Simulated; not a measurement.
**SnH2S2F2 (SMILES [F][Sn]([F])([SH])[SH]) at HF/def2-SVP (core potential)**

Aim: the vertical ionisation energy of SnH2S2F2 at HF/def2-SVP (core potential), from 2 runs. 

Program for the calculation: unnamed code.

45 further runs of the same task are left out: 45 set aside as unsound or not needed. Runs told in other sessions of the task aren't counted.

**1. Starting point**

SnH2S2F2: 7 atoms, total charge 0, spin state singlet. SMILES: `[F][Sn]([F])([SH])[SH]`. The coordinates come from a PBE0-D4/def2-TZVP relaxation. This is one conformer, not always the lowest.

Bond lengths: F1–Sn2 1.902 Å, Sn2–F3 1.906 Å, Sn2–S4 2.359 Å, Sn2–S5 2.362 Å, S4–H6 1.346 Å, S5–H7 1.346 Å. Angles: F1–Sn2–F3 102.6°, F1–Sn2–S4 105.1°, F1–Sn2–S5 112.8°, F3–Sn2–S4 113.0°, F3–Sn2–S5 105.0°, S4–Sn2–S5 117.6°, Sn2–S4–H6 91.6°, Sn2–S5–H7 90.4°.

**2. The energy at HF/def2-SVP (core potential)**

Input file molecule.yaml:

```yaml
crystal:
  periodic: [false, false, false]
  atoms:
    - {symbol: F, position_ang: [0.246200, -2.260000, 0.562200]}
    - {symbol: Sn, position_ang: [0.078900, -0.394700, 0.232400]}
    - {symbol: F, position_ang: [1.629500, 0.318000, 1.082100]}
    - {symbol: S, position_ang: [-1.928000, 0.238900, 1.297200]}
    - {symbol: S, position_ang: [0.326700, 0.156800, -2.051400]}
    - {symbol: H, position_ang: [-1.920300, 1.436500, 0.683700]}
    - {symbol: H, position_ang: [1.628300, 0.436500, -1.851900]}
basis:
  gaussian:
    orbitals: def2-SVP
hamiltonian:
  xc: hf
accuracy: high
output:
  orbitals: {seedname: orbitals}
```

Launch:

```bash
$ dft run molecule.yaml --threads 1 --pin off --max-ram 2610MiB --events-out events.jsonl --progress --plain --runs-dir runs
```

The program printed:

```text
Warning: RAYON_NUM_THREADS=1 ignored (pool sized by the plan → 1); use --threads N
Functional definition: HF
  name "HF"
  exchange = exact_x
  correlation = 0
2157 factors; integrals over basis functions are off by at most 1.4e-8 eV
mean field evaluation 1: about -32871.4010 eV, gradient 4.2e1 eV
mean field evaluation 2: about -32871.5601 eV, gradient 4.2e1 eV
mean field evaluation 4: about -32875.2039 eV, gradient 2.5e0 eV
mean field evaluation 8: about -32875.2559 eV, gradient 2.2e-1 eV
mean field evaluation 16: about -32875.2562 eV, gradient 8.2e-8 eV
mean field -32875.25624918 eV, -1208.1433835082 hartree, gradient 8.2e-8 eV, S^2 0.000000; 0 other end points of the search recorded, 0 dependent functions left out
reference -32875.25624918 eV, -1208.1433835082 hartree; 37, 37 occupied and 63, 63 virtual orbitals, 2157 factors
Total energy: -32875.25624918 eV, -1208.1433835082 hartree
```

It took 4.2 s on 1 thread of Arm Neoverse V2, shared host; peak memory 0.34 GiB.

**3. The doublet cation**

Input file run.yaml:

```yaml
crystal:
  periodic: [false, false, false]
  atoms:
    - {symbol: F, position_ang: [0.246200, -2.260000, 0.562200]}
    - {symbol: Sn, position_ang: [0.078900, -0.394700, 0.232400]}
    - {symbol: F, position_ang: [1.629500, 0.318000, 1.082100]}
    - {symbol: S, position_ang: [-1.928000, 0.238900, 1.297200]}
    - {symbol: S, position_ang: [0.326700, 0.156800, -2.051400]}
    - {symbol: H, position_ang: [-1.920300, 1.436500, 0.683700]}
    - {symbol: H, position_ang: [1.628300, 0.436500, -1.851900]}
basis:
  gaussian: {orbitals: def2-SVP}
total_charge: 1
magnetization: {spin_polarized: true, initial_magnetization: 1}
hamiltonian: {xc: hf}
accuracy: high
output: {orbitals: {seedname: orbitals}}
```

Launch:

```bash
$ dft run run.yaml --threads 1 --pin off --max-ram 2610MiB --events-out events.jsonl --progress --plain --runs-dir runs
```

The program printed:

```text
Warning: RAYON_NUM_THREADS=1 ignored (pool sized by the plan → 1); use --threads N
[... 4 set-up lines as earlier in the session ...]
2157 factors; integrals over basis functions are off by at most 1.4e-8 eV
mean field evaluation 1: about -32857.0264 eV, gradient 4.3e1 eV
mean field evaluation 2: about -32857.1910 eV, gradient 4.3e1 eV
mean field evaluation 4: about -32864.8337 eV, gradient 3.1e0 eV
mean field evaluation 8: about -32865.2959 eV, gradient 1.0e0 eV
mean field evaluation 16: about -32865.3499 eV, gradient 2.3e-8 eV
mean field evaluation 32: about -32865.3678 eV, gradient 1.2e-5 eV
mean field evaluation 64: about -32863.5316 eV, gradient 2.7e0 eV
mean field evaluation 96: about -32864.1102 eV, gradient 1.4e0 eV
mean field evaluation 128: about -32857.0487 eV, gradient 4.3e1 eV
mean field -32865.36784357 eV, -1207.7799913046 hartree, gradient 2.7e-8 eV, S^2 0.760585; 2 other end points of the search recorded, 0 dependent functions left out
reference -32865.36784357 eV, -1207.7799913046 hartree; 37, 36 occupied and 63, 64 virtual orbitals, 2157 factors
Total energy: -32865.36784357 eV, -1207.7799913046 hartree
```

Run time: 20 s. Hardware: 1 thread of Arm Neoverse V2, shared host; peak memory 0.66 GiB.

**4. What came out**

Level: HF/def2-SVP (core potential).

```
                                          quantity           value
                    singlet SnH2S2F2: total energy  -1208.14338 Eh
                     singlet SnH2S2F2: HOMO energy       -11.40 eV
                     singlet SnH2S2F2: LUMO energy         1.52 eV
                   singlet SnH2S2F2: HOMO–LUMO gap        12.92 eV
                      doublet cation: total energy  -1207.77999 Eh
doublet cation: HOMO energy (highest over α and β)       -15.83 eV
 doublet cation: LUMO energy (lowest over α and β)        -8.48 eV
                              doublet cation: ⟨S²⟩           0.761
vertical ionisation energy (to the doublet cation)        9.888 eV
```

**Reading.** The vertical ionisation energy comes to 9.89 eV (954 kJ/mol). The negative HOMO energy of the first species, 11.40 eV, lies 1.52 eV above that difference.
